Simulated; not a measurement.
**Cr: one candidate structure**

Aim: relax Cr from this start, alpha-boron type (R-3m, No. 166), and see where it ends.

Program: an electronic-structure code. Level of theory: DFT PBE, scalar-relativistic, plane waves, PAW. These are calculated values, not measurements.

### Step 1. The structure to begin with

Symmetry: R-3m, No. 166, trigonal system. The conventional cell has a = 6.094 Å, b = 6.094 Å, c = 15.589 Å, α = 90.00°, β = 90.00°, γ = 120.00°. Around Cr (site symmetry m) lie 6 Cr at 2.07 to 2.24 Å. Cr (site symmetry m) is surrounded by 7 Cr at 2.21 to 2.49 Å.

Coordinates:

```
CELL_PARAMETERS angstrom
3.04696 1.75916 5.19629
-3.04696 1.75916 5.19629
0.00000 -3.51832 5.19629
ATOMIC_POSITIONS crystal
Cr 0.01019 0.65361 0.01019
Cr 0.01019 0.01019 0.65361
Cr 0.65361 0.01019 0.01019
Cr 0.98981 0.34639 0.98981
Cr 0.34639 0.98981 0.98981
Cr 0.98981 0.98981 0.34639
Cr 0.22118 0.63060 0.22118
Cr 0.22118 0.22118 0.63060
Cr 0.63060 0.22118 0.22118
Cr 0.77882 0.36940 0.77882
Cr 0.36940 0.77882 0.77882
Cr 0.77882 0.77882 0.36940
```

### Step 2. Probe: one point at the start

The input, input.yaml:

```yaml
crystal:
  lattice:
    - [3.0469564958, 1.7591611531, 5.1962861953]
    - [-3.0469564958, 1.7591611531, 5.1962861953]
    - [0.0, -3.5183223061, 5.1962861953]
  atoms:
    - { symbol: Cr, position: [0.01019, 0.65361, 0.01019], spin: 3.0 }
    - { symbol: Cr, position: [0.01019, 0.01019, 0.65361], spin: 3.0 }
    - { symbol: Cr, position: [0.65361, 0.01019, 0.01019], spin: 3.0 }
    - { symbol: Cr, position: [0.98981, 0.34639, 0.98981], spin: 3.0 }
    - { symbol: Cr, position: [0.34639, 0.98981, 0.98981], spin: 3.0 }
    - { symbol: Cr, position: [0.98981, 0.98981, 0.34639], spin: 3.0 }
    - { symbol: Cr, position: [0.22118, 0.6306, 0.22118], spin: 3.0 }
    - { symbol: Cr, position: [0.22118, 0.22118, 0.6306], spin: 3.0 }
    - { symbol: Cr, position: [0.6306, 0.22118, 0.22118], spin: 3.0 }
    - { symbol: Cr, position: [0.77882, 0.3694, 0.77882], spin: 3.0 }
    - { symbol: Cr, position: [0.3694, 0.77882, 0.77882], spin: 3.0 }
    - { symbol: Cr, position: [0.77882, 0.77882, 0.3694], spin: 3.0 }
basis:
  ecutwfc: 420
kpoints:
  mp_grid: { grid: [6, 6, 6] }
hamiltonian:
  xc: pbe
scf:
  occupations: { method: gaussian, width: 0.1 }
  lower_state_search: "off"
output:
  forces: true
  stress: true
  eigenvalues: true
  populations: true
magnetization:
  spin_polarized: true
```

What it wrote, shortened:

```text
[...]
SCF converged after 23 iterations
Magnetization: -0.0000 μB (84.0000 up, 84.0000 down)
Absolute magnetization: 0.0001 μB (∫|ρ↑−ρ↓|, with the PAW one-centre terms)
Spin contamination: 0.0000 ħ² per cell (⟨S²⟩ above its minimum at these occupations)
[...]
Free energy (F): -40511.048376 eV
[...]
E sigma→0 (E₀):  -40510.990225 eV
Entropy (-TS):   -0.116302 eV (-9.692 meV/atom)
Fermi energy:    15.264566 eV
[...]
--- Forces (eV/Å), atoms counted from 1 ---
  atom   1  Cr     1.16366094    -0.67183996    -0.65598007
  atom   2  Cr     0.00000000     1.34367991    -0.65598007
  atom   3  Cr    -1.16366094    -0.67183996    -0.65598007
[...]
--- Stress (GPa, compression-positive) ---
       26.956486       0.000000       0.000000
        0.000000      26.956486       0.000000
       -0.000000       0.000000      45.379895
  P = ⅓ Tr σ = 33.0976 GPa (330.976 kbar)
--- Band table (eV; the first three rows and the last of 64) ---
[...]
--- Löwdin populations: 12 sites ---
  site symbol       q [e]    m [muB]
     0     Cr     13.9204    -0.0000
     1     Cr     13.9204    -0.0000
     2     Cr     13.9204    -0.0000
     3     Cr     13.9204    -0.0000
     4     Cr     13.9204    -0.0000
     5     Cr     13.9204    -0.0000
     6     Cr     13.9587     0.0000
     7     Cr     13.9587     0.0000
     8     Cr     13.9587     0.0000
     9     Cr     13.9587     0.0000
    10     Cr     13.9587     0.0000
    11     Cr     13.9587     0.0000
  spilling = 0.004319 (of n_electrons = 168.000000)
```

It took 40 s on 4 threads of an x86-64 CPU, shared host; peak memory 1.4 GiB.

Site by site:

```
atom  Löwdin electrons
 Cr1             13.92
 Cr2             13.92
 Cr3             13.92
 Cr4             13.92
 Cr5             13.92
 Cr6             13.92
 Cr7             13.96
 Cr8             13.96
 Cr9             13.96
Cr10             13.96
Cr11             13.96
Cr12             13.96
```

The Löwdin counts miss 0.72 of the 168 electrons, which the atomic orbitals do not span, so they are no charges.

From the probe: pressure 33.1 GPa, largest force 3.14 eV/Å, gap on this mesh none (metal). With stress or forces this large, a rough relaxation on a coarse mesh goes ahead of the careful one.

### Step 3. Rough relaxation on the coarse mesh

The input, input.yaml:

```yaml
crystal:
  lattice:
    - [3.0469564958, 1.7591611531, 5.1962861953]
    - [-3.0469564958, 1.7591611531, 5.1962861953]
    - [0.0, -3.5183223061, 5.1962861953]
  atoms:
    - { symbol: Cr, position: [0.01019, 0.65361, 0.01019] }
    - { symbol: Cr, position: [0.01019, 0.01019, 0.65361] }
    - { symbol: Cr, position: [0.65361, 0.01019, 0.01019] }
    - { symbol: Cr, position: [0.98981, 0.34639, 0.98981] }
    - { symbol: Cr, position: [0.34639, 0.98981, 0.98981] }
    - { symbol: Cr, position: [0.98981, 0.98981, 0.34639] }
    - { symbol: Cr, position: [0.22118, 0.6306, 0.22118] }
    - { symbol: Cr, position: [0.22118, 0.22118, 0.6306] }
    - { symbol: Cr, position: [0.6306, 0.22118, 0.22118] }
    - { symbol: Cr, position: [0.77882, 0.3694, 0.77882] }
    - { symbol: Cr, position: [0.3694, 0.77882, 0.77882] }
    - { symbol: Cr, position: [0.77882, 0.77882, 0.3694] }
basis:
  ecutwfc: 420
kpoints:
  mp_grid: { grid: [3, 3, 3] }
hamiltonian:
  xc: pbe
scf:
  occupations: { method: gaussian, width: 0.1 }
  lower_state_search: "off"
output:
  forces: true
  stress: true
  eigenvalues: true
relax:
  adjacent_minimum: "off"
  f_tol: 0.04
  max_steps: 70
  cell: { stress_tol: 0.4 }
```

What it wrote:

```text
Warning: RAYON_NUM_THREADS=4 ignored (pool sized by the plan → 4); use --threads N
Engine: dft, x86_64-unknown-linux-gnu
Pseudopotentials: kind: paw
Pseudopotential: Cr, paw, valence charge 14, recommended cutoff 420 eV (normal), Cr.paw
Functional definition: PBE
  parameter kappa = 0.804
  parameter beta = 0.06672455060314922
  exchange = pbe_x(kappa = kappa, mu = beta*pi^2/3)
  correlation = pbe_c(beta = beta)
Crystal: 12 atoms, lattice volume = 167.115 Å³
Basis set: ecut = 420 eV, 3245 PW (Γ), exchange–correlation on 90×90×90 points (8 copies of the dense FFT grid, shifted against one another)
Bands: 101, of which v1, the nominal top of the filled ones, is band 84 counted from 1 (83 counted from 0)
Symmetry: 12 space group operations
Space group: R-3m (ITA 166), of the structure as read, at distance tolerance 5.5e-5 Å
k-points: 6 of 27
Non-local potential: Cr, projectors of the file, l = 0: 3, l = 1: 2, l = 2: 3, l = 3: 1
PAW form: soft (Blöchl's): semilocal exchange-correlation on the pseudo side does not see the compensation charge
PAW one-centre angular grid: Cr, 590 points (default); XC on 64 Gauss nodes
Initial density: superposition of atomic densities (neutral atoms: chi_scale 0, normalization atom), corrected by the library's trained network
Initial wavefunctions: pseudopotential atomic-orbital guess
Functional: x = pbe(κ = 0.804, μ = 0.2195149727645171), c = pbe(β = 0.06672455060314922)
SCF iter   1: F=—  HF=-40511.174578 eV  |F-HF|=—  |Δ(HF+E_count)|=         —  Δρ=2.07e-2  dr2=7.34e-1  ethr=1.77e-3  ⟨swp⟩=5.8  Hψ=2073  notcnv=0
preconditioner: auto → LDOS  [metal: Δε(μ)=0.011 eV  Ē_g=3.195 eV  σ=0.100 eV  W_gap=0.06  n_scr=58 (ndim 8)  ℏωp=24.4 eV  f_vac=0.031  D(μ)=24.62/eV (n_scr^D=380)  β→1.0]
SCF iter   2: F=—  HF=-40511.125100 eV  |F-HF|=—  |Δ(HF+E_count)|=   4.95e-2  Δρ=1.76e-2  dr2=4.15e-1  ethr=4.37e-4  ⟨swp⟩=2.8  Hψ=1213  notcnv=0  defer=33
SCF iter   3: F=—  HF=-40511.026189 eV  |F-HF|=—  |Δ(HF+E_count)|=   9.89e-2  Δρ=4.35e-3  dr2=3.46e-2  ethr=2.47e-4  ⟨swp⟩=2.2  Hψ=1064  notcnv=0  defer=33
SCF iter   4: F=—  HF=-40511.019792 eV  |F-HF|=—  |Δ(HF+E_count)|=   6.40e-3  Δρ=1.11e-3  dr2=3.02e-3  ethr=2.06e-5  ⟨swp⟩=2.0  Hψ=782  notcnv=0  defer=33
SCF iter   5: F=—  HF=-40511.019526 eV  |F-HF|=—  |Δ(HF+E_count)|=   2.66e-4  Δρ=6.68e-4  dr2=1.05e-3  ethr=1.80e-6  ⟨swp⟩=2.0  Hψ=780  notcnv=0  defer=33
SCF iter   6: F=—  HF=-40511.019423 eV  |F-HF|=—  |Δ(HF+E_count)|=   1.02e-4  Δρ=1.20e-4  dr2=1.73e-5  ethr=6.22e-7  ⟨swp⟩=2.0  Hψ=761  notcnv=0  defer=33
SCF iter   7: F=—  HF=-40511.019685 eV  |F-HF|=—  |Δ(HF+E_count)|=   2.62e-4  Δρ=3.42e-5  dr2=1.50e-6  ethr=1.03e-8  ⟨swp⟩=2.7  Hψ=1130  notcnv=0  defer=33
SCF iter   8: F=—  HF=-40511.019687 eV  |F-HF|=—  |Δ(HF+E_count)|=   1.52e-6  Δρ=3.49e-5  dr2=2.81e-6  ethr=8.93e-10  ⟨swp⟩=2.0  Hψ=796  notcnv=0  defer=33
SCF iter   9: F=—  HF=-40511.019687 eV  |F-HF|=—  |Δ(HF+E_count)|=   3.17e-8  Δρ=1.17e-5  dr2=3.56e-7  ethr=8.93e-10  ⟨swp⟩=2.0  Hψ=761  notcnv=0  defer=33
SCF iter  10: F=-40511.019687 eV  HF=-40511.019687 eV  |F-HF|=3.92e-8  |Δ(HF+E_count)|=   1.13e-8  Δρ=4.14e-6  dr2=4.75e-8  ethr=5.95e-11  ⟨swp⟩=10.8  Hψ=2243  notcnv=0
SCF 1 converged in 10 iterations: F = -40511.019687 eV  dr2 = 4.75e-8
relax step   1: F+E_penalty+E_count = -40511.01968666 eV  Δ(F+E_penalty+E_count) = +0.000e0 eV  max|allowed force component| = 3.122e0 eV/Å  Δτ_max = 0.0000 Å  P = +33.091 GPa  Ω = 167.115 Å³  (10 SCF iters, dr2 threshold 1.00e-7 eV, accepted)
[... from here on, the SCF cycles and remarks between the steps are left out, and one step in 2 is shown ...]
relax step   2: F+E_penalty+E_count = -40513.81116427 eV  Δ(F+E_penalty+E_count) = -2.791e0 eV  max|allowed force component| = 1.696e0 eV/Å  Δτ_max = 0.0331 Å  P = +15.014 GPa  Ω = 179.871 Å³  energy of the carried Pulay correction = -7.090e-3 eV  (8 SCF iters, dr2 threshold 1.20e-6 eV, accepted)
relax step   4: F+E_penalty+E_count = -40515.99524581 eV  Δ(F+E_penalty+E_count) = -8.125e-1 eV  max|allowed force component| = 2.320e-1 eV/Å  Δτ_max = 0.0888 Å  P = +0.645 GPa  Ω = 191.078 Å³  energy of the carried Pulay correction = -1.291e-2 eV  (8 SCF iters, dr2 threshold 1.20e-6 eV, accepted)
relax step   6: F+E_penalty+E_count = -40516.23940814 eV  Δ(F+E_penalty+E_count) = -1.207e-1 eV  max|allowed force component| = 2.739e-1 eV/Å  Δτ_max = 0.0483 Å  P = -0.720 GPa  Ω = 189.987 Å³  energy of the carried Pulay correction = -1.236e-2 eV  (7 SCF iters, dr2 threshold 1.20e-6 eV, accepted)
relax step   8: F+E_penalty+E_count = -40516.76620521 eV  Δ(F+E_penalty+E_count) = -3.074e-1 eV  max|allowed force component| = 1.266e0 eV/Å  Δτ_max = 0.1311 Å  P = -0.938 GPa  Ω = 179.837 Å³  energy of the carried Pulay correction = -7.072e-3 eV  (8 SCF iters, dr2 threshold 1.20e-6 eV, accepted)
relax step  10: F+E_penalty+E_count = -40517.84953069 eV  Δ(F+E_penalty+E_count) = -6.561e-1 eV  max|allowed force component| = 7.154e-1 eV/Å  Δτ_max = 0.1196 Å  P = -2.369 GPa  Ω = 173.429 Å³  energy of the carried Pulay correction = -3.576e-3 eV  (8 SCF iters, dr2 threshold 1.20e-6 eV, accepted)
relax step  12: F+E_penalty+E_count = -40518.29757324 eV  Δ(F+E_penalty+E_count) = -1.763e-1 eV  max|allowed force component| = 3.717e-1 eV/Å  Δτ_max = 0.0571 Å  P = -2.395 GPa  Ω = 170.103 Å³  energy of the carried Pulay correction = -1.709e-3 eV  (7 SCF iters, dr2 threshold 1.20e-6 eV, accepted)
relax step  14: F+E_penalty+E_count = -40518.37521769 eV  Δ(F+E_penalty+E_count) = -1.074e-2 eV  max|allowed force component| = 6.465e-2 eV/Å  Δτ_max = 0.0155 Å  P = +0.315 GPa  Ω = 166.161 Å³  energy of the carried Pulay correction = +5.524e-4 eV  (6 SCF iters, dr2 threshold 1.20e-6 eV, accepted)
relax step  16: F+E_penalty+E_count = -40518.45618564 eV  Δ(F+E_penalty+E_count) = -6.003e-2 eV  max|allowed force component| = 2.814e-1 eV/Å  Δτ_max = 0.0626 Å  P = +0.430 GPa  Ω = 163.890 Å³  energy of the carried Pulay correction = +1.879e-3 eV  (7 SCF iters, dr2 threshold 1.20e-6 eV, accepted)
relax step  18: F+E_penalty+E_count = -40518.59215023 eV  Δ(F+E_penalty+E_count) = -1.360e-1 eV  max|allowed force component| = 3.194e-1 eV/Å  Δτ_max = 0.0528 Å  P = -0.614 GPa  Ω = 166.463 Å³  energy of the carried Pulay correction = +3.769e-4 eV  (11 SCF iters, accepted)
relax step  20: F+E_penalty+E_count = -40518.73946040 eV  Δ(F+E_penalty+E_count) = -1.420e-2 eV  max|allowed force component| = 2.591e-1 eV/Å  Δτ_max = 0.0597 Å  P = +1.287 GPa  Ω = 170.079 Å³  energy of the carried Pulay correction = -1.695e-3 eV  (7 SCF iters, dr2 threshold 1.20e-6 eV, accepted)
relax step  22: F+E_penalty+E_count = -40518.77232140 eV  Δ(F+E_penalty+E_count) = -5.558e-3 eV  max|allowed force component| = 2.510e-2 eV/Å  Δτ_max = 0.0133 Å  P = -0.335 GPa  Ω = 170.709 Å³  energy of the carried Pulay correction = -2.052e-3 eV  (6 SCF iters, dr2 threshold 9.92e-7 eV, accepted)
relax step  24: F+E_penalty+E_count = -40518.77430617 eV  Δ(F+E_penalty+E_count) = -6.863e-4 eV  max|allowed force component| = 6.935e-3 eV/Å  Δτ_max = 0.0024 Å  P = +0.033 GPa  Ω = 170.627 Å³  energy of the carried Pulay correction = -2.005e-3 eV  (5 SCF iters, dr2 threshold 7.29e-7 eV, accepted)
relax step  26: F+E_penalty+E_count = -40519.14380164 eV  Δ(F+E_penalty+E_count) = -1.880e-1 eV  max|allowed force component| = 1.169e-1 eV/Å  Δτ_max = 0.0397 Å  P = +1.482 GPa  Ω = 170.099 Å³  energy of the carried Pulay correction = +1.569e-6 eV  (7 SCF iters, dr2 threshold 1.20e-6 eV, accepted)
relax step  28: F+E_penalty+E_count = -40519.62156580 eV  Δ(F+E_penalty+E_count) = -2.704e-1 eV  max|allowed force component| = 3.901e-1 eV/Å  Δτ_max = 0.0630 Å  P = +0.872 GPa  Ω = 167.873 Å³  energy of the carried Pulay correction = +3.442e-4 eV  (7 SCF iters, dr2 threshold 1.20e-6 eV, accepted)
relax step  30: F+E_penalty+E_count = -40519.86238495 eV  Δ(F+E_penalty+E_count) = -3.333e-2 eV  max|allowed force component| = 1.034e-1 eV/Å  Δτ_max = 0.0387 Å  P = -0.774 GPa  Ω = 168.269 Å³  energy of the carried Pulay correction = -1.010e-5 eV  (7 SCF iters, dr2 threshold 1.20e-6 eV, accepted)
relax step  32: F+E_penalty+E_count = -40519.87571865 eV  Δ(F+E_penalty+E_count) = -3.160e-3 eV  max|allowed force component| = 2.844e-2 eV/Å  Δτ_max = 0.0109 Å  P = +0.498 GPa  Ω = 167.319 Å³  energy of the carried Pulay correction = +3.065e-4 eV  (7 SCF iters, dr2 threshold 2.20e-7 eV, accepted)
relax step  34: F+E_penalty+E_count = -40520.01965198 eV  Δ(F+E_penalty+E_count) = -1.431e-1 eV  max|allowed force component| = 3.661e-2 eV/Å  Δτ_max = 0.0000 Å  P = +1.451 GPa  Ω = 167.733 Å³  stress off target by 3.80e0 GPa  SCF on the basis re-selected at this cell (its energy is not comparable with the rows above)  (8 SCF iters)
relax step  36: F+E_penalty+E_count = -40520.20988333 eV  Δ(F+E_penalty+E_count) = -9.400e-2 eV  max|allowed force component| = 3.375e-1 eV/Å  Δτ_max = 0.0602 Å  P = +1.678 GPa  Ω = 165.032 Å³  energy of the carried Pulay correction = +1.368e-3 eV  (7 SCF iters, dr2 threshold 1.20e-6 eV, accepted)
relax step  38: F+E_penalty+E_count = -40520.36522259 eV  Δ(F+E_penalty+E_count) = -1.683e-2 eV  max|allowed force component| = 1.118e-1 eV/Å  Δτ_max = 0.0222 Å  P = +0.141 GPa  Ω = 165.515 Å³  energy of the carried Pulay correction = +1.259e-3 eV  (7 SCF iters, dr2 threshold 1.20e-6 eV, accepted)
relax step  40: F+E_penalty+E_count = -40520.36763373 eV  Δ(F+E_penalty+E_count) = +1.986e-3 eV  max|allowed force component| = 9.006e-2 eV/Å  Δτ_max = 0.0110 Å  P = +0.411 GPa  Ω = 165.517 Å³  energy of the carried Pulay correction = +1.264e-3 eV  (6 SCF iters, dr2 threshold 5.11e-7 eV, rejected (line search))
relax step  42: F+E_penalty+E_count = -40520.39694359 eV  Δ(F+E_penalty+E_count) = -2.521e-2 eV  max|allowed force component| = 3.156e-2 eV/Å  Δτ_max = 0.0000 Å  P = +0.427 GPa  Ω = 165.690 Å³  stress off target by 1.10e0 GPa  SCF on the basis re-selected at this cell (its energy is not comparable with the rows above)  (7 SCF iters)
relax step  44: F+E_penalty+E_count = -40520.40356606 eV  Δ(F+E_penalty+E_count) = +6.936e-4 eV  max|allowed force component| = 7.222e-2 eV/Å  Δτ_max = 0.0146 Å  P = +0.402 GPa  Ω = 165.491 Å³  energy of the carried Pulay correction = +3.134e-5 eV  (8 SCF iters, rejected (line search))
relax step  46: F+E_penalty+E_count = -40520.40703370 eV  Δ(F+E_penalty+E_count) = -2.001e-4 eV  max|allowed force component| = 1.440e-2 eV/Å  Δτ_max = 0.0000 Å  P = -0.109 GPa  Ω = 165.975 Å³  stress off target by 1.47e-1 GPa  SCF on the basis re-selected at this cell (its energy is not comparable with the rows above)  (4 SCF iters)
[... 1 line left out ...]
SCF converged after 4 iterations
Free energy (F): -40520.407034 eV
Harris-Foulkes:  -40520.407034 eV  (|F-HF|=5.28e-9)
Internal energy: -40520.308419 eV  (E = F + TS)
E sigma→0 (E₀):  -40520.357726 eV
Entropy (-TS):   -0.098615 eV (-8.218 meV/atom)
Fermi energy:    15.509370 eV
--- Per-component energies (eV) ---
  E_band       = -2338.075663
  E_kinetic    = 4129.386479
  E_local      = -18274.860766  (includes V_loc(G=0)·N_el)
  E_nonlocal   = 972.397443
  E_hartree    = 7939.188177
  E_xc         = -1671.344320
  E_vxc        = -2131.788326  (∫ρ·V_xc dr)
  E_paw        = -14360.978722  (= ΣΔE_a)
  E_vpaw       = -2911.579484  (= ΣTr[D̂ρ^β])
  E_aug_tail   = 0.004628  (compensation charges beyond the density's cutoff)
  E_ewald      = -19254.101338
  E_smearing   = -0.098615  (= −TS)
  E_closure    = -0.000000  (closes the sum)
  Σ components = -40520.407034   (vs F -40520.407034, Δ=0.00e0)
--- Forces (eV/Å), atoms counted from 1 ---
  atom   1  Cr    -0.00500382     0.00288896    -0.00198479
  atom   2  Cr     0.00000000    -0.00577791    -0.00198479
  atom   3  Cr     0.00500382     0.00288896    -0.00198479
  atom   4  Cr     0.00500382    -0.00288896     0.00198479
  atom   5  Cr    -0.00500382    -0.00288896     0.00198479
  atom   6  Cr     0.00000000     0.00577791     0.00198479
  atom   7  Cr    -0.01246821     0.00719853     0.00042468
  atom   8  Cr     0.00000000    -0.01439705     0.00042468
  atom   9  Cr     0.01246821     0.00719853     0.00042468
  atom  10  Cr     0.01246821    -0.00719853    -0.00042468
  atom  11  Cr    -0.01246821    -0.00719853    -0.00042468
  atom  12  Cr     0.00000000     0.01439705    -0.00042468
  max |Σ_I F_I| component: 1.39e-17 eV/Å
--- Stress (GPa, compression-positive) ---
       -0.147425      -0.000000      -0.000000
       -0.000000      -0.147425       0.000000
       -0.000000       0.000000      -0.032391
  P = ⅓ Tr σ = -0.1091 GPa (-1.091 kbar)
--- Band table (eV; the first three rows and the last of 6) ---
[... 4 lines left out ...]
--- Relaxed structure (42 steps of the walk, 39 accepted, 4 SCFs on fresh bases) ---
  F+E_penalty+E_count = -40520.40703370 eV   max|allowed force component| = 1.440e-2 eV/Å   (the final SCF, on the basis selected at the relaxed cell)
  cell:  # Å, volume = 165.9746 Å³
    - [2.4418811895023254, 1.4098207621140244, 8.035298328096609]
    - [-2.4418811895023254, 1.4098207621140244, 8.035298328096609]
    - [-1.4665288021773901e-33, -2.8196415241507293, 8.035298328110173]
  atoms:
    - { symbol: Cr, position: [0.044503624126030566, 0.5504060637487918, 0.04450362412603065] }
    - { symbol: Cr, position: [0.044503624126030705, 0.044503624126030705, 0.5504060637487916] }
    - { symbol: Cr, position: [0.5504060637487918, 0.044503624126030566, 0.04450362412603065] }
    - { symbol: Cr, position: [0.9554963758739696, 0.44959393625120864, 0.9554963758739695] }
    - { symbol: Cr, position: [0.44959393625120864, 0.9554963758739696, 0.9554963758739695] }
    - { symbol: Cr, position: [0.9554963758739692, 0.9554963758739692, 0.4495939362512083] }
    - { symbol: Cr, position: [0.20988801312662045, 0.7012907239754236, 0.2098880131266203] }
    - { symbol: Cr, position: [0.20988801312662037, 0.20988801312662037, 0.7012907239754236] }
    - { symbol: Cr, position: [0.7012907239754236, 0.20988801312662045, 0.2098880131266203] }
    - { symbol: Cr, position: [0.7901119868733796, 0.29870927602457664, 0.7901119868733797] }
    - { symbol: Cr, position: [0.2987092760245766, 0.7901119868733797, 0.7901119868733797] }
    - { symbol: Cr, position: [0.7901119868733795, 0.7901119868733795, 0.2987092760245763] }
```

It took 91 s on 4 threads of an x86-64 CPU, shared host; peak memory 0.88 GiB.

The steps of the relaxation:

| step | E - E(step 1) (eV/cell) | largest force component (eV/Å) | pressure (GPa) | volume (Å³) |
| --- | --- | --- | --- | --- |
| 1 | 0.0000 | 3.1221 | 33.09 | 167.12 |
| 2 | -2.7915 | 1.6963 | 15.01 | 179.87 |
| 3 | -4.1630 | 0.6711 | 4.49 | 188.33 |
| 4 | -4.9756 | 0.2320 | 0.65 | 191.08 |
| 5 | -5.0990 | 0.3314 | -0.21 | 191.02 |
| 6 | -5.2197 | 0.2739 | -0.72 | 189.99 |
| 7 | -5.4391 | 0.5390 | -0.63 | 185.85 |
| 8 | -5.7465 | 1.2657 | -0.94 | 179.84 |
| 9 | -6.1738 | 0.8992 | 1.86 | 173.59 |
| 10 | -6.8298 | 0.7154 | -2.37 | 173.43 |
| 11 | -7.1016 | 0.9678 | 4.08 | 164.93 |
| 12 | -7.2779 | 0.3717 | -2.39 | 170.10 |
| 13 | -7.3448 | 0.0608 | 0.80 | 166.50 |
| 14 | -7.3555 | 0.0646 | 0.32 | 166.16 |
| 15 | -7.3765 | 0.1761 | -0.01 | 165.50 |
| 16 | -7.4365 | 0.2814 | 0.43 | 163.89 |
| 17 | -6.3245 | 2.1072 | 5.19 | 161.82 |
| 18 | -7.5725 | 0.3194 | -0.61 | 166.46 |
| 19 | -7.7056 | 0.2660 | 0.45 | 168.62 |
| 20 | -7.7198 | 0.2591 | 1.29 | 170.08 |
| 21 | -7.7471 | 0.1260 | -0.38 | 170.30 |
| 22 | -7.7526 | 0.0251 | -0.33 | 170.71 |
| 23 | -7.7539 | 0.0162 | 0.52 | 170.09 |
| 24 | -7.7546 | 0.0069 | 0.03 | 170.63 |
| 25 | -7.9361 | 0.0407 | 1.79 | 170.63 |
| 26 | -8.1241 | 0.1169 | 1.48 | 170.10 |
| 27 | -8.3315 | 0.2491 | 0.69 | 169.66 |
| 28 | -8.6019 | 0.3901 | 0.87 | 167.87 |
| 29 | -8.8094 | 0.3024 | 0.17 | 166.98 |
| 30 | -8.8427 | 0.1034 | -0.77 | 168.27 |
| 31 | -8.8529 | 0.0594 | -0.16 | 168.24 |
| 32 | -8.8560 | 0.0284 | 0.50 | 167.32 |
| 33 | -8.8568 | 0.0112 | -0.04 | 167.73 |
| 34 | -9.0000 | 0.0366 | 1.45 | 167.73 |
| 35 | -9.0962 | 0.1222 | 1.17 | 166.46 |
| 36 | -9.1902 | 0.3375 | 1.68 | 165.03 |
| 37 | -9.3287 | 0.1867 | -0.38 | 166.08 |
| 38 | -9.3455 | 0.1118 | 0.14 | 165.52 |
| 39 | -9.3499 | 0.0904 | -0.04 | 165.66 |
| 40 | -9.3479 | 0.0901 | 0.41 | 165.52 |
| 41 | -9.3520 | 0.0320 | 0.06 | 165.69 |
| 42 | -9.3773 | 0.0316 | 0.43 | 165.69 |
| 43 | -9.3846 | 0.0162 | -0.06 | 166.06 |
| 44 | -9.3839 | 0.0722 | 0.40 | 165.49 |
| 45 | -9.3871 | 0.0144 | -0.12 | 165.97 |
| 46 | -9.3873 | 0.0144 | -0.11 | 165.97 |

Step 1 is the start. Steps 25, 34, 42, 46 each repeat the geometry before them on a plane-wave basis chosen anew, so the energy can jump there without any move. The walk judges its steps with a correction for the finite basis (Pulay term) that this column leaves out, so accepted steps can climb here and lower ones be refused.

Lengths and angles in the start's conventional setting:

|  | before | after | change |
| --- | --- | --- | --- |
| a (Å) | 6.094 | 4.884 | -19.9 % |
| b (Å) | 6.094 | 4.884 | -19.9 % |
| c (Å) | 15.589 | 24.106 | +54.6 % |
| volume (Å³/atom) | 13.93 | 13.83 | -0.7 % |
| shortest distance (Å) | 2.071 | 2.241 | +8.2 % |
| space group (0.01 Å) | R-3m | R-3m | same |

The run keeps the 12 symmetry operations of the start, so it could not have lowered the symmetry.

(Continued in part 2 of 3.)
